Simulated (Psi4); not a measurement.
**GeTe (SMILES [Ge][Te]): B3LYP/def2-QZVPP (density fitting, core potential, sweep point 6)**

What is the vertical singlet–triplet gap of GeTe at B3LYP/def2-QZVPP (density fitting, core potential, sweep point 6)? 

The results are computed with Psi4 1.11.

### 1 The system as given

The species is GeTe (2 atoms), meant as a singlet with charge 0. SMILES: `[Ge][Te]`. The bond length is the measured one.

Bond lengths: Ge1–Te2 2.340 Å.

### 2 The energy at B3LYP/def2-QZVPP (density fitting, core potential, sweep point 6)

job.in

```
memory 1.6 GB

molecule {
  Ge     0.000000     0.000000     0.000000
  Te     0.000000     0.000000     2.340165
  symmetry c1
}

set basis def2-QZVPP
set reference rks
set puream true
set scf_type df
set dft_radial_points 99
set dft_spherical_points 590

energy("b3lyp")
print_variables()
```

Command:

```sh
$ psi4 job.in job.out -n 1
```

job.out:

```text
[...]
    !!!  WARNING: ECP capability is in beta. Please check occupations closely.  !!!
[...]
  Running in c1 symmetry.
[...]
  Nuclear repulsion =  173.666428561473225
[...]
  Multiplicity = 1
[...]
  Nalpha       = 28
  Nbeta        = 28
[...]
    Number of basis functions: 171
[...]
   @DF-RKS iter   1: -2343.19547895905453   -3.13962e+00   2.07779e-02 DIIS/ADIIS
[...]
   @DF-RKS iter  11: -2345.24844258981921   -2.26755e-08   5.50030e-07 DIIS
[...]
    Orbital Energies [Eh]
    ---------------------
    Doubly Occupied:
       1A   -398.762777     2A    -49.800770     3A    -44.322582
       4A    -44.322582     5A    -44.320221     6A     -6.255524
       7A     -6.238380     8A     -4.410902     9A     -4.410902
      10A     -4.404383    11A     -4.385356    12A     -4.385355
      13A     -4.384853    14A     -1.583018    15A     -1.581275
      16A     -1.581275    17A     -1.581210    18A     -1.581210
      19A     -1.234352    20A     -1.234352    21A     -1.229229
      22A     -1.229229    23A     -1.228968    24A     -0.631194
      25A     -0.452269    26A     -0.260744    27A     -0.252154
      28A     -0.252154
[...]
  @DF-RKS Final Energy: -2345.24844258981921
   => Energetics <=
    Nuclear Repulsion Energy =            173.6664285614732250
    One-Electron Energy =               -3708.6187936337910287
    Two-Electron Energy =                1270.2119978374216771
    DFT Exchange-Correlation Energy =     -80.5080753549228518
    Empirical Dispersion Energy =           0.0000000000000000
    VV10 Nonlocal Energy =                  0.0000000000000000
    Total Energy =                      -2345.2484425898187510
[...]
 Multipole Moments:
 ------------------------------------------------------------------------------------
     Multipole            Electronic (a.u.)      Nuclear  (a.u.)        Total (a.u.)
 ------------------------------------------------------------------------------------
 L = 1.  Multiply by 2.5417464519 to convert [e a0] to [Debye]
 Dipole X            :          0.0000008            0.0000000            0.0000008
 Dipole Y            :         -0.0000041            0.0000000           -0.0000041
 Dipole Z            :         51.2137160          -51.6995702           -0.4858542
 Magnitude           :                                                    0.4858542
[...]
```

It took 9.6 s on 1 thread of Intel Xeon Platinum 8488C (Sapphire Rapids), shared host; peak memory 0.76 GiB.

### 3 The triplet

job.in

```
memory 1600 mb

molecule system {
  0 3
  Ge     0.000000     0.000000     0.000000
  Te     0.000000     0.000000     2.340165
  symmetry c1
}

set {
  basis def2-QZVPP
  reference uks
  puream true
  scf_type df
  dft_radial_points 99
  dft_spherical_points 590
  maxiter 150
}

E, wfn = energy('b3lyp', return_wfn=True)
```

Command:

```sh
$ psi4 job.in job.out -n 1
```

job.out:

```text
[...]
    !!!  WARNING: ECP capability is in beta. Please check occupations closely.  !!!
[...]
  Running in c1 symmetry.
[...]
  Nuclear repulsion =  173.666428561473225
[...]
  Multiplicity = 3
[...]
  Nalpha       = 29
  Nbeta        = 27
[...]
    Number of basis functions: 171
[...]
   @DF-UKS iter   1: -2343.15592030687549   -3.10006e+00   2.08044e-02 DIIS/ADIIS
[...]
   @DF-UKS iter  14: -2345.14884108410570   -2.51788e-07   3.99352e-07 DIIS
[...]
   @S^2 Observed:                2.007422792E+00
[...]
    Orbital Energies [Eh]
    ---------------------
    Alpha Occupied:
       1A   -398.770574     2A    -49.808229     3A    -44.330278
       4A    -44.330057     5A    -44.328751     6A     -6.275655
       7A     -6.247174     8A     -4.420007     9A     -4.419852
      10A     -4.413900    11A     -4.413849    12A     -4.402954
      13A     -4.399005    14A     -1.611358    15A     -1.606930
      16A     -1.603492    17A     -1.593982    18A     -1.593748
      19A     -1.245412    20A     -1.243911    21A     -1.238376
      22A     -1.238366    23A     -1.236859    24A     -0.656501
      25A     -0.482351    26A     -0.299734    27A     -0.269894
      28A     -0.265334    29A     -0.165477
    Alpha Virtual:
[...]
  @DF-UKS Final Energy: -2345.14884108410570
   => Energetics <=
    Nuclear Repulsion Energy =            173.6664285614732250
    One-Electron Energy =               -3707.8770267268801035
    Two-Electron Energy =                1269.5671997293113691
    DFT Exchange-Correlation Energy =     -80.5054426480103729
    Empirical Dispersion Energy =           0.0000000000000000
    VV10 Nonlocal Energy =                  0.0000000000000000
    Total Energy =                      -2345.1488410841061523
[...]
 Multipole Moments:
 ------------------------------------------------------------------------------------
     Multipole            Electronic (a.u.)      Nuclear  (a.u.)        Total (a.u.)
 ------------------------------------------------------------------------------------
 L = 1.  Multiply by 2.5417464519 to convert [e a0] to [Debye]
 Dipole X            :         -0.0000027            0.0000000           -0.0000027
 Dipole Y            :         -0.0000511            0.0000000           -0.0000511
 Dipole Z            :         51.3655219          -51.6995702           -0.3340483
 Magnitude           :                                                    0.3340483
[...]
```

It took 16 s on 1 thread of Intel Xeon Platinum 8488C (Sapphire Rapids), shared host; peak memory 0.76 GiB.

### 4 Results

At B3LYP/def2-QZVPP (density fitting, core potential, sweep point 6):

```
                                        quantity           value
                           singlet: total energy  -2345.24844 Eh
                          singlet: dipole moment          1.23 D
                            singlet: HOMO energy        -6.86 eV
                            singlet: LUMO energy        -2.80 eV
                          singlet: HOMO–LUMO gap         4.07 eV
                           triplet: total energy  -2345.14884 Eh
                          triplet: dipole moment          0.85 D
     triplet: HOMO energy (highest over α and β)        -4.50 eV
                                   triplet: ⟨S²⟩           2.007
vertical energy of the triplet above the singlet        2.710 eV
```

At this shape the triplet lies 2.71 eV (262 kJ/mol) above the singlet.
